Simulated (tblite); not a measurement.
**CHFNOSi (SMILES O=C=N[SiH]F) at IPEA1-xTB**

What is the vertical ionisation energy of CHFNOSi at IPEA1-xTB? The job is set up through a Python script.

The calculation is run with tblite 0.8.0.

37 further runs of the same task are left out: 37 set aside as unsound or not needed.

## Step 1: The structure to begin with

CHFNOSi has 6 atoms, charge 0, and is taken as a doublet. SMILES: `O=C=N[SiH]F`. Geometry: relaxed at GFN2-xTB. This is one conformer, not always the lowest.

Bond lengths: O1–C2 1.156 Å, C2–N3 1.191 Å, N3–Si4 1.709 Å, Si4–F5 1.612 Å, Si4–H6 1.442 Å. Angles: O1–C2–N3 176.1°, C2–N3–Si4 156.8°, N3–Si4–F5 104.6°, N3–Si4–H6 110.6°, F5–Si4–H6 106.5°.

## Step 2: Energy and gradient at IPEA1-xTB

File calc.py:

```python
"""IPEA1-xTB energy and gradient"""
import json
import numpy as np
from tblite.interface import Calculator

symbols = ["O", "C", "N", "Si", "F", "H"]
numbers = np.array([8, 6, 7, 14, 9, 1])
positions = np.array([
    [-1.597950, 1.138250, 1.987990],
    [-0.934020, 0.680370, 1.159460],
    [-0.215960, 0.281360, 0.297350],
    [0.422000, -0.844160, -0.819580],
    [1.991310, -0.927210, -0.461370],
    [0.334610, -0.328620, -2.163860],
]) / 0.5291772

calculator = Calculator("IPEA1-xTB", numbers, positions, charge=0, uhf=1)
calculator.set("accuracy", 0.1)
calculator.add("spin-polarization", 1.0)
result = calculator.singlepoint()

print(f"Total energy: {result.get('energy') * 2625.4996:.8f} kJ/mol")
eps = np.atleast_2d(result.get("orbital-energies")) * 27.211386
occ = np.atleast_2d(result.get("orbital-occupations"))
filled = occ.sum(axis=0) if eps.shape[0] == 1 else occ[0]
homo = np.nonzero(filled > 0.5)[0].max()
print("  MO   occupation   energy/eV")
for i in range(max(0, homo - 4), min(eps.shape[1], homo + 5)):
    print(f"{i + 1:4d} {filled[i]:10.4f} {eps[0, i]:12.4f}")
mu = result.get("dipole") * 2.541746
print(f"Dipole moment: {np.linalg.norm(mu):.4f} D, components " + " ".join(f"{c:.4f}" for c in mu))
q = result.get("charges")
g = result.get("gradient")
print("atom     charge      dE/dx        dE/dy        dE/dz   (Eh/bohr)")
for i, s in enumerate(symbols):
    print(f"{s:<2}{i + 1:<3} {q[i]:9.4f} {g[i, 0]:12.7f} {g[i, 1]:12.7f} {g[i, 2]:12.7f}")
print(f"gradient norm {np.linalg.norm(g):.6f} Eh/bohr")
out = {k: np.asarray(result.get(k)).tolist() for k in ("energy", "gradient", "charges", "dipole", "orbital-energies", "orbital-occupations")}
out.update(symbols=symbols, positions=(positions * 0.529177210903).tolist())
json.dump(out, open("results.json", "w"))
```

On the command line:

```sh
python calc.py
```

Output:

```text
------------------------------------------------------------
  cycle        total energy    energy error   density error
------------------------------------------------------------
      1     -18.26719038706  -1.8476390E+01   4.5777559E-01
      2     -18.44004650631  -1.7285612E-01   3.3368926E-01
      3     -18.73983928540  -2.9979278E-01   2.0458790E-01
      4     -18.86755015702  -1.2771087E-01   5.0736977E-02
      5     -18.88407290433  -1.6522747E-02   1.6066170E-02
      6     -18.88476968165  -6.9677732E-04   7.7408772E-03
      7     -18.88484423176  -7.4550102E-05   2.3418663E-03
      8     -18.88487356588  -2.9334128E-05   1.0024674E-03
      9     -18.88487567667  -2.1107829E-06   3.7237598E-04
     10     -18.88487577771  -1.0104694E-07   1.1764403E-04
     11     -18.88487581876  -4.1050221E-08   3.5717675E-05
     12     -18.88487582004  -1.2715304E-09   9.5850217E-06
     13     -18.88487582009  -5.0825122E-11   4.5036275E-06
     14     -18.88487582013  -4.1488590E-11   9.5623630E-07
------------------------------------------------------------

 total:                                   0.008 sec
Total energy: -49582.23391180 kJ/mol
  MO   occupation   energy/eV
  10     1.0000     -15.3912
  11     1.0000     -14.5457
  12     1.0000     -13.8105
  13     1.0000     -13.5039
  14     1.0000      -9.7515
  15     0.0000      -7.4771
  16     0.0000      -5.9427
  17     0.0000      -5.5353
  18     0.0000      -4.8856
Dipole moment: 2.0120 D, components -0.8821 -0.8334 -1.6048
atom     charge      dE/dx        dE/dy        dE/dz   (Eh/bohr)
O 1     -0.1933   -0.0105386    0.0111621    0.0140901
C 2      0.2780    0.0218461   -0.0259056   -0.0295380
N 3     -0.2198   -0.0120472    0.0241525    0.0239910
Si4      0.3410   -0.0185011   -0.0120142   -0.0041233
F 5     -0.1861    0.0202420   -0.0001745    0.0073119
H 6     -0.0198   -0.0010013    0.0027797   -0.0117315
gradient norm 0.069802 Eh/bohr
```

It took 0.16 s on 1 thread of Intel Xeon at 2.70GHz, shared host.

## Step 3: The singlet cation at the same level

File job.py:

```python
"""IPEA1-xTB energy and gradient"""
import json
import numpy as np
from tblite.interface import Calculator
from tblite.interface import symbols_to_numbers

geometry = """
O     -1.597950     1.138250     1.987990
C     -0.934020     0.680370     1.159460
N     -0.215960     0.281360     0.297350
Si     0.422000    -0.844160    -0.819580
F      1.991310    -0.927210    -0.461370
H      0.334610    -0.328620    -2.163860
"""
lines = [l.split() for l in geometry.strip().splitlines()]
symbols = [l[0] for l in lines]
numbers = np.array(symbols_to_numbers(symbols))
positions = np.array([l[1:4] for l in lines], float) / 0.52917721

calc = Calculator("IPEA1-xTB", numbers, positions, charge=1, uhf=0)
calc.set("accuracy", 0.1)
calc.add("spin-polarization", 1.0)
res = calc.singlepoint()

print(f"E(total): {res.get('energy') * 27.211386:.8f} eV")
eps = np.atleast_2d(res.get("orbital-energies")) * 27.211386
occ = np.atleast_2d(res.get("orbital-occupations"))
filled = occ.sum(axis=0) if eps.shape[0] == 1 else occ[0]
homo = np.nonzero(filled > 0.5)[0].max()
print("  MO   occupation   energy/eV")
for i in range(max(0, homo - 4), min(eps.shape[1], homo + 5)):
    print(f"{i + 1:4d} {filled[i]:10.4f} {eps[0, i]:12.4f}")
mu = res.get("dipole") * 2.541746
print(f"dipole: {np.linalg.norm(mu):.4f} D, components " + " ".join(f"{c:.4f}" for c in mu))
q = res.get("charges")
g = res.get("gradient")
print("atom     charge      dE/dx        dE/dy        dE/dz   (Eh/bohr)")
for i, s in enumerate(symbols):
    print(f"{s:<2}{i + 1:<3} {q[i]:9.4f} {g[i, 0]:12.7f} {g[i, 1]:12.7f} {g[i, 2]:12.7f}")
print(f"gradient norm {np.linalg.norm(g):.6f} Eh/bohr")
out = {k: np.asarray(res.get(k)).tolist() for k in ("energy", "gradient", "charges", "dipole", "orbital-energies", "orbital-occupations")}
out.update(symbols=symbols, positions=(positions * 0.529177210903).tolist())
json.dump(out, open("results.json", "w"))
```

On the command line:

```sh
python job.py
```

Output:

```text
------------------------------------------------------------
  cycle        total energy    energy error   density error
------------------------------------------------------------
      1     -17.69241473031  -1.7901615E+01   4.8663367E-01
      2     -17.99266125574  -3.0024653E-01   3.2786806E-01
      3     -18.28289692230  -2.9023567E-01   2.1139991E-01
      4     -18.41621123256  -1.3331431E-01   4.0576357E-02
      5     -18.42928567051  -1.3074438E-02   1.1421494E-02
      6     -18.42964706615  -3.6139564E-04   5.7013968E-03
      7     -18.42963769607   9.3700769E-06   4.5697516E-03
      8     -18.42983919976  -2.0150370E-04   7.1036302E-04
      9     -18.42984415010  -4.9503385E-06   1.0562554E-04
     10     -18.42984400917   1.4093478E-07   1.4083971E-04
     11     -18.42984419243  -1.8326209E-07   5.0156452E-06
     12     -18.42984419251  -8.2238216E-11   6.4731587E-07
------------------------------------------------------------

 total:                                   0.007 sec
E(total): -501.50160424 eV
  MO   occupation   energy/eV
   9     1.0000     -20.8281
  10     1.0000     -20.6422
  11     1.0000     -19.7934
  12     1.0000     -18.8016
  13     1.0000     -18.5143
  14     0.0000     -15.0974
  15     0.0000     -12.4030
  16     0.0000     -11.2132
  17     0.0000     -10.9082
dipole: 6.6891 D, components -1.0041 -5.2130 -4.0694
atom     charge      dE/dx        dE/dy        dE/dz   (Eh/bohr)
O 1     -0.0700   -0.0336732    0.0246327    0.0423672
C 2      0.3412    0.0689621   -0.0525501   -0.0860566
N 3     -0.1187   -0.0348041    0.0610958    0.0601912
Si4      0.7134   -0.0504914   -0.0621559   -0.0156657
F 5     -0.0467    0.0431915    0.0115538    0.0100120
H 6      0.1808    0.0068151    0.0174237   -0.0108481
gradient norm 0.190396 Eh/bohr
```

Wall time 0.18 s (1 thread of Intel Xeon at 2.70GHz, shared host).

## Step 4: Results

At IPEA1-xTB:

| quantity | value |
| --- | --- |
| doublet CHFNOSi: total energy | -18.88488 Eh |
| doublet CHFNOSi: dipole moment | 2.01 D |
| doublet CHFNOSi: HOMO energy (as the program lists it) | -9.75 eV |
| doublet CHFNOSi: LUMO energy (as the program lists it) | -7.48 eV |
| doublet CHFNOSi: largest force on an atom | 2.312 eV/Å |
| singlet cation: total energy | -18.42984 Eh |
| singlet cation: HOMO energy | -18.51 eV |
| singlet cation: LUMO energy | -15.10 eV |
| singlet cation: HOMO–LUMO gap | 3.42 eV |
| singlet cation: largest force on an atom | 6.282 eV/Å |
| vertical ionisation energy (to the singlet cation) | 12.382 eV |

In words: The vertical ionisation energy comes to 12.38 eV (286 kcal/mol). The largest force (doublet CHFNOSi) is 2.31 eV/Å: the shape isn't a stationary point for this species at this level. Only the singlet of the ionised species was computed; a triplet could lie lower. xTB total energies overstate such differences by several eV unless an empirical shift is taken off; none is applied here.
